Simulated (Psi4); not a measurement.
# triplet SiHI3 at UB3LYP/def2-SVP (core potential)

Aim: energy and forces of triplet SiHI3. Input form: an ASE script.

Program for the calculation: Psi4 1.11.

### Step 1. The structure to begin with

The species is SiHI3 (5 atoms), meant as a triplet with charge 0. SMILES of the parent species: `I[SiH](I)I`. The shape is that of a PBE0-D4/def2-TZVP optimisation. That shape belongs to the parent species and isn't relaxed for this state.

Bond lengths: I1–Si2 2.426 Å, Si2–I3 2.426 Å, Si2–I4 2.426 Å, Si2–H5 1.476 Å. Angles: I1–Si2–I3 110.6°, I1–Si2–I4 110.6°, I3–Si2–I4 110.6°, I1–Si2–H5 108.3°, I3–Si2–H5 108.3°, I4–Si2–H5 108.3°.

### Step 2. Energy and forces at UB3LYP/def2-SVP (core potential)

Input file run.py:

```python
import numpy as np
from ase.calculators.psi4 import Psi4
from ase import Atoms

mol = Atoms(['I', 'Si', 'I', 'I', 'H'], positions=[
    [-1.426940, -0.066360, 1.904060],
    [0.055860, 0.151940, -0.003930],
    [1.948980, -1.350390, 0.209480],
    [-1.142650, -0.272080, -2.070450],
    [0.564740, 1.536890, -0.039160],
])
calc = Psi4(atoms=mol, method='b3lyp', basis='def2-SVP', memory='2200MB', num_threads=1, charge=0, multiplicity=3, label='psi4-calc', reference='uks')
calc.psi4.set_options({'puream': True, 'e_convergence': 1e-09, 'd_convergence': 1e-08, 'scf_type': 'pk', 'dft_radial_points': 99, 'dft_spherical_points': 590, 'maxiter': 100})
mol.calc = calc

forces = mol.get_forces()
print(f'energy: {mol.get_potential_energy():.6f} eV')
print('forces / eV A^-1')
print(np.round(forces, 5))
```

On the command line:

```console
$ python run.py
```

psi4-calc.dat:

```text
gradient() will perform analytic gradient computation.

   => Loading Basis Set <=

    Name: DEF2-SVP
    Role: ORBITAL
    Keyword: BASIS

    !!!  WARNING: ECP capability is in beta. Please check occupations closely.  !!!

         ---------------------------------------------------------
                                   SCF
                              UKS Reference
                        1 Threads,   2098 MiB Core
         ---------------------------------------------------------

  ==> Geometry <==

    Molecular point group: c1
    Full point group: C1

    Geometry (in Angstrom), charge = 0, multiplicity = 3:

       Center              X                  Y                   Z               Mass
    ------------   -----------------  -----------------  -----------------  -----------------
         I           -1.239909058192     0.442600902214     1.891077520776   126.904471900000
         SI           0.242890941808     0.660900902214    -0.016912479224    27.976926534650
         I            2.136010941808    -0.841429097786     0.196497520776   126.904471900000
         I           -0.955619058192     0.236880902214    -2.083432479224   126.904471900000
         H            0.751770941808     2.045850902214    -0.052142479224     1.007825032230

  Running in c1 symmetry.

  Rotational constants: A =      0.01637  B =      0.01636  C =      0.00834 [cm^-1]
  Rotational constants: A =    490.70490  B =    490.60859  C =    250.16879 [MHz]
  Nuclear repulsion =  495.073381240465721

  Charge       = 0
  Multiplicity = 3
  Electrons    = 90
  Nalpha       = 46
  Nbeta        = 44

  ==> Algorithm <==

  SCF Algorithm Type is PK.
  DIIS enabled.
  MOM disabled.
  Fractional occupation disabled.
  Guess Type is SAD.
  Energy threshold   = 1.00e-09
  Density threshold  = 1.00e-08
  Integral threshold = 1.00e-12

  ==> Primary Basis <==

  Basis Set: DEF2-SVP
    Blend: DEF2-SVP
    Number of shells: 41
    Number of basis functions: 101
    Number of Cartesian functions: 108
    Spherical Harmonics?: true
    Max angular momentum: 2

  Core potential: DEF2-SVP
    Number of shells: 12
    Number of ECP primitives: 87
    Number of ECP core electrons: 84
    Max angular momentum: 3

  ==> DFT Potential <==

   => LibXC <=

    Version 7.1.2

   => Composite Functional: B3LYP <=

    B3LYP Hyb-GGA Exchange-Correlation Functional

    Deriv               =              1
    GGA                 =           TRUE
    Meta                =          FALSE

    Exchange Hybrid     =           TRUE
    MP2 Hybrid          =          FALSE

   => Exchange Functionals <=

    0.0800   Slater exchange
    0.7200         Becke 88

   => Exact (HF) Exchange <=

    0.2000               HF

   => Correlation Functionals <=

    0.1900   Vosko, Wilk & Nusair (VWN5_RPA)
    0.8100   Lee, Yang & Parr

   => LibXC Density Thresholds  <==

    XC_HYB_GGA_XC_B3LYP:  1.00E-15

   => Molecular Quadrature <=

    Radial Scheme          =       TREUTLER
    Pruning Scheme         =           NONE
    Nuclear Scheme         =       TREUTLER

    Blocking Scheme        =         OCTREE
    BS radius alpha        =              1
    Pruning alpha          =              1
    Radial Points          =             99
    Spherical Points       =            590
    Total Points           =         263456
    Total Blocks           =           2025
    Max Points             =            256
    Max Functions          =             95
    Weights Tolerance      =       1.00E-15

  ==> Integral Setup <==

  Using in-core PK algorithm.
   Calculation information:
      Number of atoms:                   5
      Number of AO shells:              41
      Number of primitives:             92
      Number of atomic orbitals:       108
      Number of basis functions:       101

      Integral cutoff                 1.00e-12
      Number of threads:                 1

  Performing in-core PK
  Using 26537952 doubles for integral storage.
  We computed 306445 shell quartets total.
  Whereas there are 371091 unique shell quartets.

  ==> DiskJK: Disk-Based J/K Matrices <==

    J tasked:                  Yes
    K tasked:                  Yes
    wK tasked:                  No
    Memory [MiB]:             1026
    Schwarz Cutoff:          1E-12

  Cached 100.0% of DFT collocation blocks in 0.534 [GiB].

  Minimum eigenvalue in the overlap matrix is 6.0124131607E-03.
  Reciprocal condition number of the overlap matrix is 1.4967521224E-03.
    Using symmetric orthogonalization.

  ==> Pre-Iterations <==

  SCF Guess: Superposition of Atomic Densities via on-the-fly atomic UHF (no occupation information).

   -------------------------
    Irrep   Nso     Nmo
   -------------------------
     A        101     101
   -------------------------
    Total     101     101
   -------------------------

  ==> Iterations <==

                        Total Energy        Delta E     RMS |[F,P]|

   @UKS iter SAD: -1175.32524523008078   -1.17533e+03   0.00000e+00
   @UKS iter   1: -1183.05583724643111   -7.73059e+00   6.97938e-03 DIIS/ADIIS
   @UKS iter   2: -1183.19869487787810   -1.42858e-01   5.86151e-03 DIIS/ADIIS
   @UKS iter   3: -1183.35328873705089   -1.54594e-01   8.78509e-04 DIIS/ADIIS
   @UKS iter   4: -1183.34908267643505    4.20606e-03   1.07801e-03 DIIS/ADIIS
   @UKS iter   5: -1183.36095549921083   -1.18728e-02   1.63699e-04 DIIS/ADIIS
   @UKS iter   6: -1183.36119098277754   -2.35484e-04   6.86733e-05 DIIS
   @UKS iter   7: -1183.36122475888942   -3.37761e-05   5.21709e-05 DIIS
   @UKS iter   8: -1183.36126354841053   -3.87895e-05   2.06610e-05 DIIS
   @UKS iter   9: -1183.36127697571715   -1.34273e-05   1.10532e-05 DIIS
   @UKS iter  10: -1183.36129473925212   -1.77635e-05   7.43967e-06 DIIS
   @UKS iter  11: -1183.36130421994631   -9.48069e-06   5.73595e-06 DIIS
   @UKS iter  12: -1183.36130693124824   -2.71130e-06   3.37385e-06 DIIS
   @UKS iter  13: -1183.36130730514265   -3.73894e-07   1.09728e-06 DIIS
   @UKS iter  14: -1183.36130735814163   -5.29990e-08   5.13943e-07 DIIS
   @UKS iter  15: -1183.36130736631958   -8.17795e-09   2.04953e-07 DIIS
   @UKS iter  16: -1183.36130736780888   -1.48930e-09   4.06440e-08 DIIS
   @UKS iter  17: -1183.36130736783161   -2.27374e-11   1.36509e-08 DIIS
   @UKS iter  18: -1183.36130736783707   -5.45697e-12   4.78191e-09 DIIS
  Energy and wave function converged.

  ==> Post-Iterations <==

   Electrons on quadrature grid:
      Nalpha   =   46.0000004322 ; deviation = 4.322e-07
      Nbeta    =   44.0000004320 ; deviation = 4.320e-07
      Ntotal   =   90.0000008642 ; deviation = 8.642e-07

   @Spin Contamination Metric:   3.817341647E-03
   @S^2 Expected:                2.000000000E+00
   @S^2 Observed:                2.003817342E+00
   @S   Expected:                1.000000000E+00
   @S   Observed:                1.000000000E+00

    Orbital Energies [Eh]
    ---------------------

    Alpha Occupied:

       1A    -66.139701     2A     -6.864056     3A     -6.864056
       4A     -6.864043     5A     -5.317323     6A     -4.884156
       7A     -4.884156     8A     -4.884149     9A     -4.884147
      10A     -4.884143    11A     -4.884134    12A     -4.875358
      13A     -4.875357    14A     -4.875344    15A     -3.678622
      16A     -3.678622    17A     -3.673904    18A     -1.935832
      19A     -1.935800    20A     -1.935791    21A     -1.935273
      22A     -1.935265    23A     -1.935229    24A     -1.928139
      25A     -1.928107    26A     -1.928098    27A     -1.927703
      28A     -1.927700    29A     -1.927688    30A     -1.925615
      31A     -1.925605    32A     -1.925595    33A     -0.749993
      34A     -0.720834    35A     -0.720830    36A     -0.525660
      37A     -0.388373    38A     -0.373141    39A     -0.373137
      40A     -0.314656    41A     -0.314644    42A     -0.292171
      43A     -0.292137    44A     -0.287921    45A     -0.287919
      46A     -0.120460

    Alpha Virtual:

      47A     -0.025151    48A     -0.025138    49A      0.036201
      50A      0.162466    51A      0.212120    52A      0.212125
      53A      0.251556    54A      0.251570    55A      0.263630
      56A      0.274804    57A      0.274810    58A      0.347387
      59A      0.351191    60A      0.351197    61A      0.357977
      62A      0.364375    63A      0.375235    64A      0.375237
      65A      0.389579    66A      0.391505    67A      0.391509
      68A      0.401425    69A      0.415306    70A      0.415311
      71A      0.461922    72A      0.465301    73A      0.465311
      74A      0.504447    75A      0.506818    76A      0.539049
      77A      0.539057    78A      0.623764    79A      0.623779
      80A      0.678966    81A      0.678974    82A      0.702622
      83A      0.724315    84A      0.914531    85A      0.914558
      86A      0.955488    87A      1.585876    88A      1.585891
      89A      2.078496    90A     18.505491    91A     18.505497
      92A     18.516943    93A     18.588192    94A     18.588202
      95A     18.656332    96A     18.676332    97A     18.826568
      98A     18.826587    99A     55.826132   100A     55.826166
     101A     55.881653

    Beta Occupied:

       1A    -66.135867     2A     -6.861647     3A     -6.861647
       4A     -6.861634     5A     -5.311644     6A     -4.882113
       7A     -4.882112     8A     -4.882099     9A     -4.880319
      10A     -4.880318    11A     -4.880305    12A     -4.874190
      13A     -4.874189    14A     -4.874177    15A     -3.674914
      16A     -3.674914    17A     -3.667970    18A     -1.932436
      19A     -1.932393    20A     -1.932384    21A     -1.931839
      22A     -1.931831    23A     -1.931782    24A     -1.926510
      25A     -1.926487    26A     -1.926477    27A     -1.924839
      28A     -1.924833    29A     -1.924812    30A     -1.923618
      31A     -1.923604    32A     -1.923594    33A     -0.733973
      34A     -0.703922    35A     -0.703916    36A     -0.511152
      37A     -0.373005    38A     -0.358712    39A     -0.358710
      40A     -0.290932    41A     -0.290927    42A     -0.285267
      43A     -0.275017    44A     -0.275012

    Beta Virtual:

      45A     -0.232536    46A     -0.052156    47A     -0.013856
      48A     -0.013844    49A      0.049611    50A      0.166616
      51A      0.224054    52A      0.224060    53A      0.263446
      54A      0.263461    55A      0.268272    56A      0.281999
      57A      0.282004    58A      0.358141    59A      0.361814
      60A      0.361820    61A      0.370163    62A      0.374714
      63A      0.384459    64A      0.384462    65A      0.402528
      66A      0.402530    67A      0.403266    68A      0.416301
      69A      0.428673    70A      0.428677    71A      0.472168
      72A      0.477115    73A      0.477127    74A      0.518862
      75A      0.527849    76A      0.547025    77A      0.547032
      78A      0.632289    79A      0.632305    80A      0.691684
      81A      0.691690    82A      0.711175    83A      0.738344
      84A      0.929203    85A      0.929227    86A      0.965602
      87A      1.592383    88A      1.592398    89A      2.085816
      90A     18.510533    91A     18.510537    92A     18.518660
      93A     18.589948    94A     18.589958    95A     18.661742
      96A     18.678941    97A     18.829608    98A     18.829627
      99A     55.825513   100A     55.825547   101A     55.881041

    Final Occupation by Irrep:
              A
    DOCC [    44 ]
    SOCC [     2 ]
    NA   [    46 ]
    NB   [    44 ]

  @UKS Final Energy: -1183.36130736783707

   => Energetics <=

    Nuclear Repulsion Energy =            495.0733812404657215
    One-Electron Energy =               -2943.6493449838735614
    Two-Electron Energy =                1336.7274585505492723
    DFT Exchange-Correlation Energy =     -71.5128021749782903
    Empirical Dispersion Energy =           0.0000000000000000
    VV10 Nonlocal Energy =                  0.0000000000000000
    Total Energy =                      -1183.3613073678370711

  UHF NO Occupations:
  HONO-2 :   44  A 1.9995292
  HONO-1 :   45  A 1.0000000
  HONO-0 :   46  A 1.0000000
  LUNO+0 :   47  A 0.0004708
  LUNO+1 :   48  A 0.0004706
  LUNO+2 :   49  A 0.0004642
  LUNO+3 :   50  A 0.0001435

Computation Completed

Properties will be evaluated at   0.000000,   0.000000,   0.000000 [a0]

Properties computed using the SCF density matrix

 Multipole Moments:

 ------------------------------------------------------------------------------------
     Multipole            Electronic (a.u.)      Nuclear  (a.u.)        Total (a.u.)
 ------------------------------------------------------------------------------------

 L = 1.  Multiply by 2.5417464519 to convert [e a0] to [Debye]
 Dipole X            :         -5.0067095            5.0348252            0.0281157
 Dipole Y            :        -13.6239001           13.7001009            0.0762008
 Dipole Z            :          0.3484794           -0.3502667           -0.0017872
 Magnitude           :                                                    0.0812419

 ------------------------------------------------------------------------------------

	total time  =         25 seconds =       0.42 minutes

         ------------------------------------------------------------
                                   SCF GRAD
         ------------------------------------------------------------

  ==> Geometry <==

    Molecular point group: c1
    Full point group: C1

    Geometry (in Angstrom), charge = 0, multiplicity = 3:

       Center              X                  Y                   Z               Mass
    ------------   -----------------  -----------------  -----------------  -----------------
         I           -1.239909058192     0.442600902214     1.891077520776   126.904471900000
         SI           0.242890941808     0.660900902214    -0.016912479224    27.976926534650
         I            2.136010941808    -0.841429097786     0.196497520776   126.904471900000
         I           -0.955619058192     0.236880902214    -2.083432479224   126.904471900000
         H            0.751770941808     2.045850902214    -0.052142479224     1.007825032230

  Nuclear repulsion =  495.073381240465721

  ==> Basis Set <==

  Basis Set: DEF2-SVP
    Blend: DEF2-SVP
    Number of shells: 41
    Number of basis functions: 101
    Number of Cartesian functions: 108
    Spherical Harmonics?: true
    Max angular momentum: 2

  Core potential: DEF2-SVP
    Number of shells: 12
    Number of ECP primitives: 87
    Number of ECP core electrons: 84
    Max angular momentum: 3

  ==> DirectJKGrad: Integral-Direct SCF Gradients <==

    Gradient:                    1
    J tasked:                  Yes
    K tasked:                  Yes
    wK tasked:                  No
    Integrals threads:           1
    Schwarz Cutoff:          1E-12

  ==> DFT Potential <==

   => LibXC <=

    Version 7.1.2

   => Composite Functional: B3LYP <=

    B3LYP Hyb-GGA Exchange-Correlation Functional

    Deriv               =              1
    GGA                 =           TRUE
    Meta                =          FALSE

    Exchange Hybrid     =           TRUE
    MP2 Hybrid          =          FALSE

   => Exchange Functionals <=

    0.0800   Slater exchange
    0.7200         Becke 88

   => Exact (HF) Exchange <=

    0.2000               HF

   => Correlation Functionals <=

    0.1900   Vosko, Wilk & Nusair (VWN5_RPA)
    0.8100   Lee, Yang & Parr

   => LibXC Density Thresholds  <==

    XC_HYB_GGA_XC_B3LYP:  1.00E-15

   => Molecular Quadrature <=

    Radial Scheme          =       TREUTLER
    Pruning Scheme         =           NONE
    Nuclear Scheme         =       TREUTLER

    Blocking Scheme        =         OCTREE
    BS radius alpha        =              1
    Pruning alpha          =              1
    Radial Points          =             99
    Spherical Points       =            590
    Total Points           =         263456
    Total Blocks           =           2025
    Max Points             =            256
    Max Functions          =             95
    Weights Tolerance      =       1.00E-15

  -Total Gradient:
     Atom            X                  Y                   Z
    ------   -----------------  -----------------  -----------------
       1        0.030998086459    -0.001231521946    -0.042612154840
       2       -0.006639752539    -0.018112083289     0.000466260301
       3       -0.044682154578     0.027548263514    -0.004629043153
       4        0.024621999235     0.003381972591     0.046498909135
       5       -0.004261148941    -0.011577988379     0.000294760115

	total time  =         16 seconds =       0.27 minutes
```

The script printed:

```text
energy: -32200.901341 eV
forces / eV A^-1
[[-1.59399  0.06333  2.19121]
 [ 0.34143  0.93136 -0.02398]
 [ 2.29765 -1.41659  0.23803]
 [-1.26611 -0.17391 -2.39107]
 [ 0.21912  0.59536 -0.01516]]
```

Wall time 43 s (1 thread of AMD EPYC 7R43 (Zen 3), shared host); peak memory 0.97 GiB.

### Step 3. What came out

Level: UB3LYP/def2-SVP (core potential).

```
                          quantity           value
                      total energy  -1183.36131 Eh
                     dipole moment          0.21 D
HOMO energy (highest over α and β)        -3.28 eV
                              ⟨S²⟩           2.004
          largest force on an atom      2.711 eV/Å
```
